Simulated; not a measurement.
# SiCN: the cost of one run

Program: an electronic-structure code. Level of theory: DFT PBE+D3(BJ), scalar-relativistic, plane waves, PAW. These are calculated values, not measurements.

18 further runs of the same task are left out: 18 set aside as unsound or not needed.

### Step 1. The structure to begin with

It takes space group P3m1 (No. 156, trigonal). The conventional cell has a = 3.091 Å, b = 3.091 Å, c = 17.000 Å, α = 90.00°, β = 90.00°, γ = 120.00°. Around C (site symmetry 3m) lie 3 Si at 1.78 Å and 1 N at 1.97 Å. Around Si (site symmetry 3m) lie 3 C at 1.78 Å. N (site symmetry 3m) is surrounded by 1 C at 1.97 Å.

Coordinates:

```
CELL_PARAMETERS angstrom
3.09121 0.00000 0.00000
-1.54561 2.67707 0.00000
0.00000 0.00000 17.00000
ATOMIC_POSITIONS crystal
C 0.33333 0.66667 0.23529
Si 0.66667 0.33333 0.23529
N 0.33333 0.66667 0.35118
```

This is the geometry of the first run shown, built on a cell relaxed beforehand with the same method.

### Step 2. The scan

Atoms count from 1 in the order of the input.

N is moved along a line over the surface and along the normal, above a rigid substrate.

- position of N3 along the long diagonal of the hexagonal surface cell, from above C1: 9 values from 0.00 to 4.76 Å, periodic
- height of N3 above the plane of C1: 8 values from −0.09 to 3.57 Å

Nothing else is relaxed. Points are written as (first, second).

### Step 3. Point (0.00 Å, 1.97 Å)

A dipole layer in the vacuum cancels the field that periodic copies would set up if the slab's two faces differ.

The input, input.yaml:

```yaml
crystal:
  lattice:
    - [3.0912139046, 0.0, 0.0]
    - [-1.5456069523, 2.6770697699, 0.0]
    - [0.0, 0.0, 17.0]
  atoms:
    - { symbol: C, position: [0.3333333333, 0.6666666667, 0.2352941176] }
    - { symbol: Si, position: [0.6666666667, 0.3333333333, 0.2352941176] }
    - { symbol: "N", position: [0.3333333333, 0.6666666667, 0.3511764706], spin: 3.0 }
basis:
  ecutwfc: 420
kpoints:
  mp_grid: { grid: [9, 9, 1] }
hamiltonian:
  xc: pbe
  dispersion: d3bj
scf:
  occupations: { method: gaussian, width: 0.05 }
output:
  forces: true
  eigenvalues: true
  populations: true
magnetization:
  spin_polarized: true
efield:
  axis: 3
  dipole_correction: true
  ramp_width: 0.04
```

The run is started by

```sh
$ dft run input.yaml --threads 1 --pin off --max-ram 3072MiB --backend cpu --events-out ev --progress --plain --runs-dir out
```

**Question.** How long does this run take on 1 thread of Arm Neoverse V2, shared host, and how much memory does it need?

About 8.8 s, with a peak of 0.38 GiB.
